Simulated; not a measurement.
**Ca6Sc: from a guess to a relaxed structure**

Aim: relax a trial structure of Ca6Sc and see where it ends.

Method: DFT PBE, scalar-relativistic, plane waves, PAW.

### 1 The structure to begin with

Symmetry: Pm-3m, No. 221, cubic system. Conventional cell: a = 5.498 Å, b = 5.498 Å, c = 5.498 Å, α = 90.00°, β = 90.00°, γ = 90.00°. Ca (site symmetry 4mm) is surrounded by 5 Ca at 2.28 Å. Around Sc (site symmetry m-3m) lie 24 Ca at 4.05 Å.

As a file:

```xyz
7
Lattice="5.4982 0.0000 0.0000 0.0000 5.4982 0.0000 0.0000 0.0000 5.4982" Properties=species:S:1:pos:R:3 pbc="T T T"
Ca    1.1381    2.7491    2.7491
Ca    2.7491    1.1381    2.7491
Ca    4.3601    2.7491    2.7491
Ca    2.7491    4.3601    2.7491
Ca    2.7491    2.7491    1.1381
Ca    2.7491    2.7491    4.3601
Sc    0.0000    0.0000    0.0000
```

A structure generator made this guess: species swapped into a database cell of YbB6 (Pm-3m, No. 221), with Sc on the Yb sites and Ca on the B sites. Lengths come from tabulated atomic sizes and are only a guess.

### 2 Probe: one point on a coarse mesh

File input.yaml:

```yaml
crystal:
  lattice:
    - [5.49823794, 0.0, 0.0]
    - [0.0, 5.49823794, 0.0]
    - [0.0, 0.0, 5.49823794]
  atoms:
    - { symbol: Ca, position: [0.207, 0.5, 0.5] }
    - { symbol: Ca, position: [0.5, 0.207, 0.5] }
    - { symbol: Ca, position: [0.793, 0.5, 0.5] }
    - { symbol: Ca, position: [0.5, 0.793, 0.5] }
    - { symbol: Ca, position: [0.5, 0.5, 0.207] }
    - { symbol: Ca, position: [0.5, 0.5, 0.793] }
    - { symbol: Sc, position: [0.0, 0.0, 0.0] }
basis:
  ecutwfc: 420
kpoints:
  mp_grid: { grid: [4, 4, 4] }
hamiltonian:
  xc: pbe
scf:
  occupations: { method: gaussian, width: 0.1 }
  lower_state_search: "off"
output:
  forces: true
  stress: true
  eigenvalues: true
```

On the command line:

```console
$ dft run input.yaml --threads 1 --pin off --max-ram 2560MiB --backend cpu --events-out ev --progress --plain --runs-dir out
```

Output, cut to the lines that bear on the results:

```text
Warning: RAYON_NUM_THREADS=1 ignored (pool sized by the plan → 1); use --threads N
[...]
Pseudopotentials: kind: paw
Pseudopotential: Ca, paw, valence charge 10, recommended cutoff 420 eV (normal), Ca.paw
Pseudopotential: Sc, paw, valence charge 11, recommended cutoff 420 eV (normal), Sc.paw
Functional definition: PBE
[...]
Crystal: 7 atoms, lattice volume = 166.215 Å³
Basis set: ecut = 420 eV, 3239 PW (Γ), exchange–correlation on 80×80×80 points (8 copies of the dense FFT grid, shifted against one another)
Bands: 43, of which v1, the nominal top of the filled ones, is band 36 counted from 1 (35 counted from 0)
Symmetry: 48 space group operations
Space group: Pm-3m (ITA 221), of the structure as read, at distance tolerance 5.5e-5 Å
k-points: 10 of 64
[...]
SCF iter   1: F=—  HF=-13011.219349 eV  |F-HF|=—  |Δ(HF+E_count)|=         —  Δρ=5.96e-2  dr2=1.46e1  ethr=1.77e-3  ⟨swp⟩=12.1  Hψ=2558  notcnv=0
[...]
SCF iter  10: F=-13010.552758 eV  HF=-13010.552758 eV  |F-HF|=5.90e-8  |Δ(HF+E_count)|=   1.77e-7  Δρ=4.82e-6  dr2=7.18e-8  ethr=1.41e-10  ⟨swp⟩=10.8  Hψ=1888  notcnv=0
[...]
SCF converged after 10 iterations
Free energy (F): -13010.552758 eV
[...]
E sigma→0 (E₀):  -13010.506881 eV
Entropy (-TS):   -0.091754 eV (-13.108 meV/atom)
Fermi energy:    9.387443 eV
[...]
--- Forces (eV/Å), atoms counted from 1 ---
  atom   1  Ca    -4.45479561     0.00000000     0.00000000
  atom   2  Ca    -0.00000000    -4.45479561     0.00000000
  atom   3  Ca     4.45479561    -0.00000000     0.00000000
  atom   4  Ca     0.00000000     4.45479561     0.00000000
  atom   5  Ca    -0.00000000     0.00000000    -4.45479561
  atom   6  Ca     0.00000000     0.00000000     4.45479561
  atom   7  Sc    -0.00000000     0.00000000     0.00000000
[...]
--- Stress (GPa, compression-positive) ---
       25.603152       0.000000       0.000000
       -0.000000      25.603152       0.000000
        0.000000      -0.000000      25.603152
  P = ⅓ Tr σ = 25.6032 GPa (256.032 kbar)
--- Band table (eV; the first three rows and the last of 10) ---
[...]
```

Run time: 11 s. Hardware: 1 thread of Intel Xeon at 2.50GHz (Skylake/Cascade Lake), shared host; peak memory 0.43 GiB.

Read-out: pressure 25.6 GPa, largest force 4.45 eV/Å, gap on this mesh none (metal). A guess like this is first relaxed loosely on the coarse mesh.

### 3 A loose first relaxation

Edit input.yaml of step 2 so:

```diff
@@ -26 +26,6 @@
   eigenvalues: true
+relax:
+  adjacent_minimum: "off"
+  f_tol: 0.04
+  max_steps: 70
+  cell: { stress_tol: 0.4 }
```

On the command line:

```console
$ dft run input.yaml --threads 1 --pin off --max-ram 2560MiB --backend cpu --events-out ev --progress --plain --runs-dir out
```

Output:

```text
Warning: RAYON_NUM_THREADS=1 ignored (pool sized by the plan → 1); use --threads N
Engine: dft, x86_64-unknown-linux-gnu
Pseudopotentials: kind: paw
Pseudopotential: Ca, paw, valence charge 10, recommended cutoff 420 eV (normal), Ca.paw
Pseudopotential: Sc, paw, valence charge 11, recommended cutoff 420 eV (normal), Sc.paw
Functional definition: PBE
  parameter kappa = 0.804
  parameter beta = 0.06672455060314922
  exchange = pbe_x(kappa = kappa, mu = beta*pi^2/3)
  correlation = pbe_c(beta = beta)
Crystal: 7 atoms, lattice volume = 166.215 Å³
Basis set: ecut = 420 eV, 3239 PW (Γ), exchange–correlation on 80×80×80 points (8 copies of the dense FFT grid, shifted against one another)
Bands: 43, of which v1, the nominal top of the filled ones, is band 36 counted from 1 (35 counted from 0)
Symmetry: 48 space group operations
Space group: Pm-3m (ITA 221), of the structure as read, at distance tolerance 5.5e-5 Å
k-points: 10 of 64
Non-local potential: Ca, projectors of the file, l = 0: 3, l = 1: 2, l = 2: 2
Non-local potential: Sc, projectors of the file, l = 0: 3, l = 1: 2, l = 2: 3, l = 3: 1
PAW form: soft (Blöchl's): semilocal exchange-correlation on the pseudo side does not see the compensation charge
PAW one-centre angular grid: Ca, 110 points (default); XC on 64 Gauss nodes
PAW one-centre angular grid: Sc, 590 points (default); XC on 64 Gauss nodes
Initial density: superposition of atomic densities (neutral atoms: chi_scale 0, normalization atom), corrected by the library's trained network
Initial wavefunctions: pseudopotential atomic-orbital guess
Functional: x = pbe(κ = 0.804, μ = 0.2195149727645171), c = pbe(β = 0.06672455060314922)
SCF iter   1: F=—  HF=-13011.219349 eV  |F-HF|=—  |Δ(HF+E_count)|=         —  Δρ=5.96e-2  dr2=1.46e1  ethr=1.77e-3  ⟨swp⟩=12.1  Hψ=2558  notcnv=0
preconditioner: auto → Kerker (q_TF=auto, 2.368 Å⁻¹)  [metal: Δε(μ)=0.027 eV  Ē_g=1.825 eV  σ=0.100 eV  W_gap=0.15  n_scr=32 (ndim 8)  ℏωp=11.2 eV  f_vac=0.000  D(μ)=14.88/eV (n_scr^D=178)]
SCF iter   2: F=—  HF=-13010.747231 eV  |F-HF|=—  |Δ(HF+E_count)|=   4.72e-1  Δρ=2.09e-2  dr2=1.11e0  ethr=1.77e-3  ⟨swp⟩=2.7  Hψ=579  notcnv=0  defer=10
SCF iter   3: F=—  HF=-13010.643709 eV  |F-HF|=—  |Δ(HF+E_count)|=   1.04e-1  Δρ=1.56e-2  dr2=8.98e-1  ethr=1.56e-3  ⟨swp⟩=2.0  Hψ=506  notcnv=0  defer=10
SCF iter   4: F=—  HF=-13010.565647 eV  |F-HF|=—  |Δ(HF+E_count)|=   7.81e-2  Δρ=5.68e-3  dr2=1.25e-1  ethr=1.27e-3  ⟨swp⟩=2.0  Hψ=511  notcnv=0  defer=10
SCF iter   5: F=—  HF=-13010.553891 eV  |F-HF|=—  |Δ(HF+E_count)|=   1.18e-2  Δρ=2.00e-3  dr2=1.36e-2  ethr=1.77e-4  ⟨swp⟩=2.0  Hψ=529  notcnv=0  defer=10
SCF iter   6: F=—  HF=-13010.553432 eV  |F-HF|=—  |Δ(HF+E_count)|=   4.59e-4  Δρ=4.01e-4  dr2=3.76e-4  ethr=1.92e-5  ⟨swp⟩=1.7  Hψ=469  notcnv=0  defer=9
SCF iter   7: F=—  HF=-13010.553431 eV  |F-HF|=—  |Δ(HF+E_count)|=   9.05e-7  Δρ=1.14e-4  dr2=7.20e-5  ethr=5.29e-7  ⟨swp⟩=2.2  Hψ=723  notcnv=0  defer=9
SCF iter   8: F=—  HF=-13010.552759 eV  |F-HF|=—  |Δ(HF+E_count)|=   6.72e-4  Δρ=6.22e-5  dr2=2.30e-5  ethr=1.01e-7  ⟨swp⟩=2.3  Hψ=636  notcnv=0  defer=9
SCF iter   9: F=—  HF=-13010.552758 eV  |F-HF|=—  |Δ(HF+E_count)|=   8.18e-7  Δρ=2.56e-5  dr2=3.01e-6  ethr=3.24e-8  ⟨swp⟩=1.2  Hψ=422  notcnv=0  defer=9
SCF iter  10: F=-13010.552758 eV  HF=-13010.552758 eV  |F-HF|=5.90e-8  |Δ(HF+E_count)|=   1.77e-7  Δρ=4.82e-6  dr2=7.18e-8  ethr=1.41e-10  ⟨swp⟩=10.8  Hψ=1888  notcnv=0
SCF 1 converged in 10 iterations: F = -13010.552758 eV  dr2 = 7.18e-8
relax step   1: F+E_penalty+E_count = -13010.55275773 eV  Δ(F+E_penalty+E_count) = +0.000e0 eV  max|allowed force component| = 4.455e0 eV/Å  Δτ_max = 0.0000 Å  P = +25.603 GPa  Ω = 166.215 Å³  (10 SCF iters, dr2 threshold 1.00e-7 eV, accepted)
[... from here on, the SCF cycles and remarks between the steps are left out ...]
relax step   2: F+E_penalty+E_count = -13014.21543208 eV  Δ(F+E_penalty+E_count) = -3.663e0 eV  max|allowed force component| = 3.079e0 eV/Å  Δτ_max = 0.0186 Å  P = +16.327 GPa  Ω = 191.746 Å³  energy of the carried Pulay correction = -1.970e-3 eV  (8 SCF iters, dr2 threshold 7.00e-7 eV, accepted)
relax step   3: F+E_penalty+E_count = -13017.58088472 eV  Δ(F+E_penalty+E_count) = -3.365e0 eV  max|allowed force component| = 8.036e-1 eV/Å  Δτ_max = 0.0764 Å  P = +12.066 GPa  Ω = 219.898 Å³  energy of the carried Pulay correction = -3.842e-3 eV  (9 SCF iters, dr2 threshold 7.00e-7 eV, accepted)
relax step   4: F+E_penalty+E_count = -13019.52406696 eV  Δ(F+E_penalty+E_count) = -1.943e0 eV  max|allowed force component| = 1.173e0 eV/Å  Δτ_max = 0.0064 Å  P = +8.418 GPa  Ω = 251.334 Å³  energy of the carried Pulay correction = -5.641e-3 eV  (9 SCF iters, dr2 threshold 7.00e-7 eV, accepted)
relax step   5: F+E_penalty+E_count = -13021.16034598 eV  Δ(F+E_penalty+E_count) = -1.636e0 eV  max|allowed force component| = 8.852e-2 eV/Å  Δτ_max = 0.0412 Å  P = +5.689 GPa  Ω = 284.739 Å³  energy of the carried Pulay correction = -7.287e-3 eV  (9 SCF iters, dr2 threshold 7.00e-7 eV, accepted)
relax step   6: F+E_penalty+E_count = -13022.12993654 eV  Δ(F+E_penalty+E_count) = -9.696e-1 eV  max|allowed force component| = 3.572e-1 eV/Å  Δτ_max = 0.0082 Å  P = +2.827 GPa  Ω = 320.983 Å³  energy of the carried Pulay correction = -8.829e-3 eV  (9 SCF iters, dr2 threshold 7.00e-7 eV, accepted)
relax step   7: F+E_penalty+E_count = -13022.45287021 eV  Δ(F+E_penalty+E_count) = -3.229e-1 eV  max|allowed force component| = 3.281e-1 eV/Å  Δτ_max = 0.0180 Å  P = -0.594 GPa  Ω = 360.175 Å³  energy of the carried Pulay correction = -1.027e-2 eV  (9 SCF iters, dr2 threshold 7.00e-7 eV, accepted)
relax step   8: F+E_penalty+E_count = -13022.47628145 eV  Δ(F+E_penalty+E_count) = -2.341e-2 eV  max|allowed force component| = 5.854e-2 eV/Å  Δτ_max = 0.0094 Å  P = +0.036 GPa  Ω = 354.912 Å³  energy of the carried Pulay correction = -1.009e-2 eV  (9 SCF iters, dr2 threshold 7.00e-7 eV, accepted)
relax step   9: F+E_penalty+E_count = -13022.47701770 eV  Δ(F+E_penalty+E_count) = -7.362e-4 eV  max|allowed force component| = 1.768e-3 eV/Å  Δτ_max = 0.0029 Å  P = +0.003 GPa  Ω = 355.659 Å³  energy of the carried Pulay correction = -1.012e-2 eV  (6 SCF iters, dr2 threshold 2.14e-7 eV, accepted)
relax step  10: F+E_penalty+E_count = -13023.75078407 eV  Δ(F+E_penalty+E_count) = -1.274e0 eV  max|allowed force component| = 4.440e-3 eV/Å  Δτ_max = 0.0000 Å  P = +4.143 GPa  Ω = 355.659 Å³  stress off target by 4.14e0 GPa  SCF on the basis re-selected at this cell (its energy is not comparable with the rows above)  (10 SCF iters)
relax step  11: F+E_penalty+E_count = -13024.69807589 eV  Δ(F+E_penalty+E_count) = -9.473e-1 eV  max|allowed force component| = 1.046e-2 eV/Å  Δτ_max = 0.0200 Å  P = +3.052 GPa  Ω = 398.328 Å³  energy of the carried Pulay correction = -1.896e-3 eV  (10 SCF iters, dr2 threshold 7.00e-7 eV, accepted)
relax step  12: F+E_penalty+E_count = -13025.44302189 eV  Δ(F+E_penalty+E_count) = -7.449e-1 eV  max|allowed force component| = 2.281e-2 eV/Å  Δτ_max = 0.0182 Å  P = +2.133 GPa  Ω = 444.666 Å³  energy of the carried Pulay correction = -4.604e-3 eV  (10 SCF iters, dr2 threshold 7.00e-7 eV, accepted)
relax step  13: F+E_penalty+E_count = -13025.97943321 eV  Δ(F+E_penalty+E_count) = -5.364e-1 eV  max|allowed force component| = 2.030e-3 eV/Å  Δτ_max = 0.0182 Å  P = +1.465 GPa  Ω = 493.183 Å³  energy of the carried Pulay correction = -7.743e-3 eV  (10 SCF iters, dr2 threshold 7.00e-7 eV, accepted)
relax step  14: F+E_penalty+E_count = -13026.36188429 eV  Δ(F+E_penalty+E_count) = -3.825e-1 eV  max|allowed force component| = 2.524e-2 eV/Å  Δτ_max = 0.0178 Å  P = +0.855 GPa  Ω = 546.477 Å³  energy of the carried Pulay correction = -1.067e-2 eV  (9 SCF iters, dr2 threshold 7.00e-7 eV, accepted)
relax step  15: F+E_penalty+E_count = -13026.53591116 eV  Δ(F+E_penalty+E_count) = -1.740e-1 eV  max|allowed force component| = 6.093e-3 eV/Å  Δτ_max = 0.0133 Å  P = +0.169 GPa  Ω = 602.663 Å³  energy of the carried Pulay correction = -1.328e-2 eV  (9 SCF iters, dr2 threshold 7.00e-7 eV, accepted)
relax step  16: F+E_penalty+E_count = -13026.68322979 eV  Δ(F+E_penalty+E_count) = -1.473e-1 eV  max|allowed force component| = 4.778e-4 eV/Å  Δτ_max = 0.0000 Å  P = +0.573 GPa  Ω = 602.663 Å³  stress off target by 5.73e-1 GPa  SCF on the basis re-selected at this cell (its energy is not comparable with the rows above)  (9 SCF iters)
relax step  17: F+E_penalty+E_count = -13026.82636482 eV  Δ(F+E_penalty+E_count) = -1.431e-1 eV  max|allowed force component| = 9.644e-2 eV/Å  Δτ_max = 0.0232 Å  P = +0.346 GPa  Ω = 658.002 Å³  energy of the carried Pulay correction = -1.353e-3 eV  (10 SCF iters, dr2 threshold 7.00e-7 eV, accepted)
relax step  18: F+E_penalty+E_count = -13026.76354198 eV  Δ(F+E_penalty+E_count) = +6.282e-2 eV  max|allowed force component| = 5.016e-1 eV/Å  Δτ_max = 0.0594 Å  P = +0.023 GPa  Ω = 720.992 Å³  energy of the carried Pulay correction = -2.828e-3 eV  (12 SCF iters, dr2 threshold 5.81e-7 eV, rejected (line search))
relax step  19: F+E_penalty+E_count = -13026.87268764 eV  Δ(F+E_penalty+E_count) = -4.632e-2 eV  max|allowed force component| = 1.159e-1 eV/Å  Δτ_max = 0.0097 Å  P = +0.244 GPa  Ω = 689.017 Å³  energy of the carried Pulay correction = -2.088e-3 eV  (15 SCF iters, accepted)
relax step  20: F+E_penalty+E_count = -13026.91049408 eV  Δ(F+E_penalty+E_count) = -3.781e-2 eV  max|allowed force component| = 6.973e-3 eV/Å  Δτ_max = 0.0069 Å  P = +0.108 GPa  Ω = 720.791 Å³  energy of the carried Pulay correction = -2.823e-3 eV  (9 SCF iters, dr2 threshold 7.00e-7 eV, accepted)
relax step  21: F+E_penalty+E_count = -13026.92125206 eV  Δ(F+E_penalty+E_count) = -1.076e-2 eV  max|allowed force component| = 6.288e-3 eV/Å  Δτ_max = 0.0068 Å  P = -0.004 GPa  Ω = 758.089 Å³  energy of the carried Pulay correction = -3.663e-3 eV  (12 SCF iters, accepted)
relax step  22: F+E_penalty+E_count = -13026.92494168 eV  Δ(F+E_penalty+E_count) = -3.690e-3 eV  max|allowed force component| = 6.111e-3 eV/Å  Δτ_max = 0.0000 Å  P = -0.001 GPa  Ω = 758.089 Å³  stress off target by 7.72e-4 GPa  SCF on the basis re-selected at this cell (its energy is not comparable with the rows above)  (9 SCF iters)
basis re-selected at this cell: Δ(F+E_penalty+E_count) = -3.690e-3 eV, ΔP = +0.003 GPa vs the last step (what re-selecting the basis moved, of the pressure what is left beyond the Pulay correction that the steps carried, after the strain that the cell walked since its last selection, with what the two solves' SCF thresholds leave and, on support functions, any second-order correction that the steps lacked; it is no measure of the basis error at this ecutwfc). The dense FFT grid was sized anew with the basis: this SCF ran on 64×64×64 points, the steps before it on 60×60×60, so part of this shift can come from that change (see relax.cell in the input reference). This SCF's stress stands 7.72e-4 GPa from its target on what of the cell is left free (relax.cell.stress_tol is 4.00e-1 GPa) and its largest allowed force component is 6.11e-3 eV/Å (relax.f_tol is 4.00e-2 eV/Å): within both
SCF converged after 9 iterations
Free energy (F): -13026.924942 eV
Harris-Foulkes:  -13026.924942 eV  (|F-HF|=2.74e-9)
Internal energy: -13026.744806 eV  (E = F + TS)
E sigma→0 (E₀):  -13026.834874 eV
Entropy (-TS):   -0.180136 eV (-25.734 meV/atom)
Fermi energy:    0.460962 eV
--- Per-component energies (eV) ---
  E_band       = -1646.601602
  E_kinetic    = 1897.689522
  E_local      = -9493.402789  (includes V_loc(G=0)·N_el)
  E_nonlocal   = 469.839694
  E_hartree    = 3555.655999
  E_xc         = -906.960380
  E_vxc        = -1128.372665  (∫ρ·V_xc dr)
  E_paw        = -6105.282325  (= ΣΔE_a)
  E_vpaw       = -503.661175  (= ΣTr[D̂ρ^β])
  E_aug_tail   = -0.000026  (compensation charges beyond the density's cutoff)
  E_ewald      = -2444.284501
  E_smearing   = -0.180136  (= −TS)
  E_closure    = -0.000000  (closes the sum)
  Σ components = -13026.924942   (vs F -13026.924942, Δ=0.00e0)
--- Forces (eV/Å), atoms counted from 1 ---
  atom   1  Ca    -0.00611109     0.00000000    -0.00000000
  atom   2  Ca     0.00000000    -0.00611109    -0.00000000
  atom   3  Ca     0.00611109    -0.00000000     0.00000000
  atom   4  Ca    -0.00000000     0.00611109     0.00000000
  atom   5  Ca    -0.00000000    -0.00000000    -0.00611109
  atom   6  Ca     0.00000000     0.00000000     0.00611109
  atom   7  Sc     0.00000000     0.00000000     0.00000000
  max |Σ_I F_I| component: 1.66e-18 eV/Å
--- Stress (GPa, compression-positive) ---
       -0.000772       0.000000      -0.000000
        0.000000      -0.000772      -0.000000
       -0.000000      -0.000000      -0.000772
  P = ⅓ Tr σ = -0.0008 GPa (-0.008 kbar)
--- Band table (eV; the first three rows and the last of 10) ---
  k-point 0: bands = ["-51.1212", "-42.5305", "-42.5199", "-42.5199", "-42.5199", "-42.5193", "-42.5193", "-29.7243", "-29.7243", "-29.7243", "-23.5588", "-23.5588", "-23.5588", "-23.5469", "-23.5469", "-23.5469", "-23.5293", "-23.5293", "-23.5293", "-23.5018", "-23.5018", "-23.5018", "-23.4913", "-23.4052", "-23.4052", "-23.3808", "-23.3808", "-23.3808", "-2.5830", "-0.6236", "-0.5197", "-0.5197", "-0.5197", "-0.3746", "-0.3746", "0.4548", "0.5213", "0.5213", "0.5213", "0.6462", "0.6462", "0.8279", "0.8279"]
[... 3 lines left out ...]
--- Relaxed structure (19 steps of the walk, 18 accepted, 3 SCFs on fresh bases) ---
  F+E_penalty+E_count = -13026.92494168 eV   max|allowed force component| = 6.111e-3 eV/Å   (the final SCF, on the basis selected at the relaxed cell)
  cell:  # Å, volume = 758.0891 Å³
    - [9.118150211873349, 1.1555579666323419e-33, -1.6819788180981856e-32]
    - [-2.9530925813937618e-33, 9.118150211873349, 3.2098832406453932e-34]
    - [-1.7333369499485117e-32, -1.9259299443872356e-34, 9.118150211873349]
  atoms:
    - { symbol: Ca, position: [0.2092925452791465, 0.5, 0.5] }
    - { symbol: Ca, position: [0.5, 0.2092925452791465, 0.5] }
    - { symbol: Ca, position: [0.7907074547208537, 0.5, 0.5] }
    - { symbol: Ca, position: [0.5, 0.7907074547208537, 0.5] }
    - { symbol: Ca, position: [0.5, 0.5, 0.2092925452791465] }
    - { symbol: Ca, position: [0.5, 0.5, 0.7907074547208537] }
    - { symbol: Sc, position: [1.1268048151495828e-20, -1.690207222724736e-19, 9.01443852119862e-20] }
```

It took 9.5 min on 1 thread of Intel Xeon at 2.50GHz (Skylake/Cascade Lake), shared host; peak memory 0.86 GiB.

The steps of the relaxation:

| step | E - E(step 1) (eV/cell) | largest force component (eV/Å) | pressure (GPa) | volume (Å³) |
| --- | --- | --- | --- | --- |
| 1 | 0.0000 | 4.4548 | 25.60 | 166.22 |
| 2 | -3.6627 | 3.0788 | 16.33 | 191.75 |
| 3 | -7.0281 | 0.8036 | 12.07 | 219.90 |
| 4 | -8.9713 | 1.1731 | 8.42 | 251.33 |
| 5 | -10.6076 | 0.0885 | 5.69 | 284.74 |
| 6 | -11.5772 | 0.3572 | 2.83 | 320.98 |
| 7 | -11.9001 | 0.3281 | -0.59 | 360.17 |
| 8 | -11.9235 | 0.0585 | 0.04 | 354.91 |
| 9 | -11.9243 | 0.0018 | 0.00 | 355.66 |
| 10 | -13.1980 | 0.0044 | 4.14 | 355.66 |
| 11 | -14.1453 | 0.0105 | 3.05 | 398.33 |
| 12 | -14.8903 | 0.0228 | 2.13 | 444.67 |
| 13 | -15.4267 | 0.0020 | 1.47 | 493.18 |
| 14 | -15.8091 | 0.0252 | 0.85 | 546.48 |
| 15 | -15.9832 | 0.0061 | 0.17 | 602.66 |
| 16 | -16.1305 | 0.0005 | 0.57 | 602.66 |
| 17 | -16.2736 | 0.0964 | 0.35 | 658.00 |
| 18 | -16.2108 | 0.5016 | 0.02 | 720.99 |
| 19 | -16.3199 | 0.1159 | 0.24 | 689.02 |
| 20 | -16.3577 | 0.0070 | 0.11 | 720.79 |
| 21 | -16.3685 | 0.0063 | 0.00 | 758.09 |
| 22 | -16.3722 | 0.0061 | 0.00 | 758.09 |

Step 1 is the start. Steps 10, 16, 22 each repeat the geometry before them on a plane-wave basis chosen anew, so the energy can jump there without any move. Step 18 was tried and not accepted.

|  | before | after | change |
| --- | --- | --- | --- |
| a (Å) | 5.498 | 9.118 | +65.8 % |
| b (Å) | 5.498 | 9.118 | +65.8 % |
| c (Å) | 5.498 | 9.118 | +65.8 % |
| volume (Å³/atom) | 23.75 | 108.30 | +356.1 % |
| shortest distance (Å) | 2.276 | 3.749 | +64.7 % |
| space group (0.01 Å) | Pm-3m | Pm-3m | same |

Forces and stress were held to the start's 48 operations: a distortion of lower symmetry was not tested.

(Part 1 of 2 ends here.)
